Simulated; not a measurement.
# Al7InN8: band edges up the ladder, part 4 of 4

Aim: the gap, band edges and levels at named points of Al7InN8.

DFT PBEsol, scalar-relativistic, plane waves, PAW. Earlier steps stand in the parts before.

**6. Levels with PBEsol**

Contents of input.yaml:

```yaml
crystal:
  lattice:
    - [0.0, 0.0, -5.085502628]
    - [3.1639241485, 5.4800773765, 0.0]
    - [3.1639241485, -5.4800773765, 0.0]
  atoms:
    - { symbol: In, position: [-0.0016006573, 0.1666666667, 0.3333333333] }
    - { symbol: Al, position: [0.0015318101, 0.1671433187, 0.8335716593] }
    - { symbol: Al, position: [0.0015318101, 0.6664283407, 0.3328566813] }
    - { symbol: Al, position: [0.0015318101, 0.6664283407, 0.8335716593] }
    - { symbol: Al, position: [0.4986540888, 0.3368942445, 0.6737884891] }
    - { symbol: Al, position: [0.4986540888, 0.3368942445, 0.1631057555] }
    - { symbol: Al, position: [0.5029517141, 0.8333333333, 0.6666666667] }
    - { symbol: Al, position: [0.4986540888, 0.8262115109, 0.1631057555] }
    - { symbol: "N", position: [0.5769175211, 0.1666666667, 0.3333333333] }
    - { symbol: "N", position: [0.6243917447, 0.1652766758, 0.8326383379] }
    - { symbol: "N", position: [0.6243917447, 0.6673616621, 0.3347233242] }
    - { symbol: "N", position: [0.6243917447, 0.6673616621, 0.8326383379] }
    - { symbol: "N", position: [0.1285902575, 0.3472774379, 0.6945548758] }
    - { symbol: "N", position: [0.1285902575, 0.3472774379, 0.1527225621] }
    - { symbol: "N", position: [0.1222277188, 0.8333333333, 0.6666666667] }
    - { symbol: "N", position: [0.1285902575, 0.8054451242, 0.1527225621] }
basis:
  ecutwfc: 420
kpoints:
  mp_grid: { grid: [6, 6, 6] }
  band_path: { path: [[0.0, 0.0, 0.0], [0.05, 0.0, 0.0]], npoints: 1 }
hamiltonian:
  xc: pbesol
scf:
  occupations: { method: gaussian, width: 0.02 }
  n_extra_bands: 11
output:
  forces: true
  stress: true
  eigenvalues: true
  write_density: true
  write_potential: true
  elf: true
  volumetric_format: npy
```

Launch:

```console
$ dft run input.yaml --threads 4 --pin off --max-ram 10240MiB --backend cpu --events-out ev --progress --plain --runs-dir out
```

Log:

```text
Warning: RAYON_NUM_THREADS=4 ignored (pool sized by the plan → 4); use --threads N
scf.n_extra_bands = 11 over 37 filled bands (N_el = 74.0): the run solves 48 bands
Engine: dft, x86_64-unknown-linux-gnu
Pseudopotentials: kind: paw
Pseudopotential: In, paw, valence charge 13, recommended cutoff 420 eV (normal), In.paw
Pseudopotential: Al, paw, valence charge 3, recommended cutoff 420 eV (normal), Al.paw
Pseudopotential: N, paw, valence charge 5, recommended cutoff 420 eV (normal), N.paw
Functional definition: PBEsol
  exchange = pbesol_x
  correlation = pbesol_c
Crystal: 16 atoms, lattice volume = 176.350 Å³
Basis set: ecut = 420 eV, 3461 PW (Γ), exchange–correlation on 72×90×90 points (8 copies of the dense FFT grid, shifted against one another)
Bands: 48, of which v1, the nominal top of the filled ones, is band 37 counted from 1 (36 counted from 0)
Symmetry: 6 space group operations
Space group: P3m1 (ITA 156), of the structure as read, at distance tolerance 5.6e-5 Å
k-points: 34 of 216 (time reversal used)
Non-local potential: In, projectors of the file, l = 0: 2, l = 1: 2, l = 2: 2, l = 3: 2
Non-local potential: Al, projectors of the file, l = 0: 2, l = 1: 2, l = 2: 1
Non-local potential: N, projectors of the file, l = 0: 2, l = 1: 2, l = 2: 1
PAW form: soft (Blöchl's): semilocal exchange-correlation on the pseudo side does not see the compensation charge
PAW frozen core: In, regenerated for the run's functional, and the local potential with it (the file was generated under x = pbe(κ = 0.804, μ = 0.2195149727645171), c = pbe(β = 0.06672455060314922))
PAW frozen core: Al, regenerated for the run's functional, and the local potential with it (the file was generated under x = pbe(κ = 0.804, μ = 0.2195149727645171), c = pbe(β = 0.06672455060314922))
PAW frozen core: N, regenerated for the run's functional, and the local potential with it (the file was generated under x = pbe(κ = 0.804, μ = 0.2195149727645171), c = pbe(β = 0.06672455060314922))
PAW one-centre angular grid: In, 590 points (default); XC on 64 Gauss nodes
PAW one-centre angular grid: Al, 110 points (default); XC on 64 Gauss nodes
PAW one-centre angular grid: N, 110 points (default); XC on 64 Gauss nodes
Initial density: superposition of atomic densities (neutral atoms: chi_scale 0, normalization atom), corrected by the library's trained network
Initial wavefunctions: pseudopotential atomic-orbital guess
Functional: x = pbesol(κ = 0.804, μ = 0.12345679012345678), c = pbesol(β = 0.046)
SCF iter   1: F=—  HF=-12245.137847 eV  |F-HF|=—  |Δ(HF+E_count)|=         —  Δρ=1.12e-2  dr2=2.38e-1  ethr=1.77e-3  ⟨swp⟩=7.4  Hψ=7836  notcnv=0  defer=14
preconditioner: auto → Resta (q_TF=auto, 2.361 Å⁻¹)  ε∞=4.6  [insulator: Δε(μ)=3.052 eV  Ē_g=12.688 eV  σ=0.020 eV  W_gap=1.00  n_scr=44 (ndim 8)  ℏωp=24.1 eV  f_vac=0.000  D(μ)=0.00/eV (n_scr^D=0)  ε∞_Penn≈4.6]
SCF iter   2: F=—  HF=-12245.069794 eV  |F-HF|=—  |Δ(HF+E_count)|=   6.81e-2  Δρ=1.89e-3  dr2=5.77e-3  ethr=3.22e-4  ⟨swp⟩=2.2  Hψ=2920  notcnv=0  defer=129
SCF iter   3: F=—  HF=-12245.068698 eV  |F-HF|=—  |Δ(HF+E_count)|=   1.10e-3  Δρ=9.55e-4  dr2=1.63e-3  ethr=7.80e-6  ⟨swp⟩=2.0  Hψ=2112  notcnv=0  defer=129
SCF iter   4: F=—  HF=-12245.068397 eV  |F-HF|=—  |Δ(HF+E_count)|=   3.01e-4  Δρ=2.49e-4  dr2=1.17e-4  ethr=2.20e-6  ⟨swp⟩=2.5  Hψ=2572  notcnv=0  defer=129
SCF iter   5: F=—  HF=-12245.068379 eV  |F-HF|=—  |Δ(HF+E_count)|=   1.87e-5  Δρ=1.05e-4  dr2=2.18e-5  ethr=1.59e-7  ⟨swp⟩=2.0  Hψ=2666  notcnv=0  defer=129
SCF iter   6: F=—  HF=-12245.067818 eV  |F-HF|=—  |Δ(HF+E_count)|=   5.60e-4  Δρ=3.06e-5  dr2=1.76e-6  ethr=2.95e-8  ⟨swp⟩=2.2  Hψ=2488  notcnv=0  defer=129
SCF iter   7: F=-12245.067818 eV  HF=-12245.067818 eV  |F-HF|=3.76e-9  |Δ(HF+E_count)|=  2.18e-11  Δρ=6.01e-6  dr2=6.96e-8  ethr=1.35e-10  ⟨swp⟩=14.2  Hψ=12867  notcnv=0
SCF 1 converged in 7 iterations: F = -12245.067818 eV  dr2 = 6.96e-8
NSCF: frozen V_eff on 2 k-points
SCF converged after 7 iterations
Free energy (F): -12245.067818 eV
Harris-Foulkes:  -12245.067818 eV  (|F-HF|=3.76e-9)
Internal energy: -12245.067818 eV  (E = F + TS)
E sigma→0 (E₀):  -12245.067818 eV
Fermi energy:    9.099527 eV
--- Per-component energies (eV) ---
  E_band       = 94.702567
  E_kinetic    = 1483.617580
  E_local      = -3130.007482  (includes V_loc(G=0)·N_el)
  E_nonlocal   = 805.220042
  E_hartree    = 1175.842515
  E_xc         = -976.628868
  E_vxc        = -926.861098  (∫ρ·V_xc dr)
  E_paw        = -8253.070692  (= ΣΔE_a)
  E_vpaw       = -488.950445  (= ΣTr[D̂ρ^β])
  E_aug_tail   = 0.000776  (compensation charges beyond the density's cutoff)
  E_ewald      = -3350.636355
  E_core_change = 0.594666  (= ΣΔE_core)
  E_smearing   = -0.000000  (= −TS)
  E_closure    = 0.000000  (closes the sum)
  Σ components = -12245.067818   (vs F -12245.067818, Δ=0.00e0)
--- Forces (eV/Å), atoms counted from 1 ---
  atom   1  In     0.00000000     0.00000000    -0.00220737
  atom   2  Al    -0.00037646    -0.00021735    -0.00102534
  atom   3  Al     0.00037646    -0.00021735    -0.00102534
  atom   4  Al     0.00000000     0.00043470    -0.00102534
  atom   5  Al    -0.00048583     0.00028049    -0.00113407
  atom   6  Al    -0.00000000    -0.00056098    -0.00113407
  atom   7  Al    -0.00000000    -0.00000000    -0.00403927
  atom   8  Al     0.00048583     0.00028049    -0.00113407
  atom   9  N      0.00000000     0.00000000     0.00305732
  atom  10  N     -0.00126847    -0.00073235     0.00070322
  atom  11  N      0.00126847    -0.00073235     0.00070322
  atom  12  N      0.00000000     0.00146471     0.00070322
  atom  13  N      0.00006400    -0.00003695     0.00120830
  atom  14  N     -0.00000000     0.00007390     0.00120830
  atom  15  N     -0.00000000    -0.00000000     0.00393386
  atom  16  N     -0.00006400    -0.00003695     0.00120830
  max |Σ_I F_I| component: 8.61e-7 eV/Å
--- Stress (GPa, compression-positive) ---
       -0.008110      -0.000000      -0.000000
       -0.000000      -0.008110      -0.000000
       -0.000000      -0.000000       0.019373
  P = ⅓ Tr σ = 0.0011 GPa (0.011 kbar)
--- Band table (eV; the first three rows and the last of 34) ---
  k-point 0: bands = ["-7.5619", "-6.4032", "-6.3934", "-6.3934", "-5.6182", "-5.2761", "-5.2761", "-5.1939", "-4.9829", "-4.9829", "-3.9882", "-3.9882", "-3.8665", "1.4896", "2.0476", "2.0476", "2.0908", "3.1790", "3.3514", "3.3514", "4.0952", "4.0952", "4.2167", "5.3008", "5.3474", "5.3474", "5.5971", "5.7454", "5.7454", "6.5741", "6.5741", "6.6454", "6.8967", "6.8967", "7.4074", "7.5434", "7.5434", "10.6555", "12.8868", "12.9301", "12.9301", "12.9941", "12.9941", "13.2021", "13.6458", "14.3113", "15.2515", "15.2515"]
  k-point 1: bands = ["-7.4848", "-6.4806", "-6.3900", "-6.3483", "-5.6923", "-5.3887", "-5.2931", "-5.1080", "-4.9866", "-4.9823", "-4.0972", "-3.9764", "-3.7713", "1.5912", "2.1811", "2.1954", "2.3123", "3.2949", "3.4222", "3.5197", "3.7866", "4.0608", "4.1354", "5.0748", "5.1181", "5.4103", "5.7126", "5.8047", "5.9995", "6.2339", "6.4106", "6.5602", "6.5741", "6.8695", "7.1010", "7.3881", "7.5186", "11.0872", "12.9310", "12.9748", "13.0729", "13.3004", "13.3665", "13.5570", "13.8838", "14.4412", "15.2730", "15.3709"]
  k-point 2: bands = ["-7.2733", "-6.6268", "-6.3829", "-6.3267", "-5.8930", "-5.4446", "-5.3272", "-5.0632", "-4.9927", "-4.9587", "-4.1949", "-3.9543", "-3.7092", "1.8894", "2.5429", "2.5563", "2.9302", "3.0953", "3.4798", "3.5175", "3.9747", "3.9963", "4.2304", "4.6493", "4.6606", "5.2206", "5.5877", "5.8578", "5.9092", "5.9422", "6.0046", "6.2926", "6.3407", "6.5845", "6.9081", "7.2549", "7.4455", "11.8896", "12.9094", "12.9909", "13.3747", "13.7639", "14.2183", "14.2654", "14.6019", "14.8771", "15.3976", "15.6117"]
  k-point 33: bands = ["-6.7163", "-6.4465", "-6.3639", "-5.9021", "-5.8907", "-5.7721", "-5.6692", "-5.2096", "-4.9856", "-4.9820", "-4.5179", "-4.4969", "-3.9616", "2.4739", "2.6998", "2.8784", "3.1858", "3.2699", "3.3015", "3.5263", "3.5474", "3.7062", "3.8855", "5.5349", "5.5365", "5.5830", "5.6333", "5.8328", "5.8684", "5.9812", "6.1726", "6.2225", "6.2856", "6.2980", "6.4297", "6.5925", "7.2228", "12.7862", "13.4547", "13.6579", "13.8584", "13.9108", "14.0573", "14.6169", "14.7585", "14.7804", "14.9646", "15.6546"]
```

Run time: 14 s. Hardware: 4 threads of Intel Xeon at 2.50GHz (Skylake/Cascade Lake), shared host; peak memory 0.64 GiB.

Levels at named points, in eV from the top of the last band filled by count:

```
 point  band 35  band 36  band 37  band 38  band 39  band 40
     Γ    -0.14     0.00     0.00     3.11     5.34     5.39
near G    -0.20    -0.01    -0.01     3.16     5.31     5.34
```

**7. All levels side by side**

```
 level  k mesh  gap (eV)  least direct gap (eV)  top at  bottom at  CPU time (s)
PBEsol   6×6×6      3.11                   3.11       Γ          Γ            51
```

Gaps are by band count over the mesh and the named points; a gap of 0 means that the bands overlap or touch.

**8. Outcome**

What follows sums up all 4 parts. Changes of volume or cell count from the first structure of part 1.

| quantity | value |
| --- | --- |
| relaxed cell | a = 6.328 Å, b = 6.328 Å, c = 5.086 Å, α = 90.00°, β = 90.00°, γ = 120.00° |
| space group (0.01 Å) | P3m1 (No. 156) |
| volume | 11.02 Å³/atom |
| formation energy (elements from runs with the same settings, not shown) | -1.25 eV/atom |
| gap, PBEsol | 3.11 eV, direct |

In words: The cell grew by 2.8 % in volume on relaxing. At PBEsol the gap is 3.11 eV, from Γ to Γ.

The gaps are Kohn-Sham values of a semilocal functional, not quasiparticle or optical gaps. Such gaps usually fall short of the measured ones.
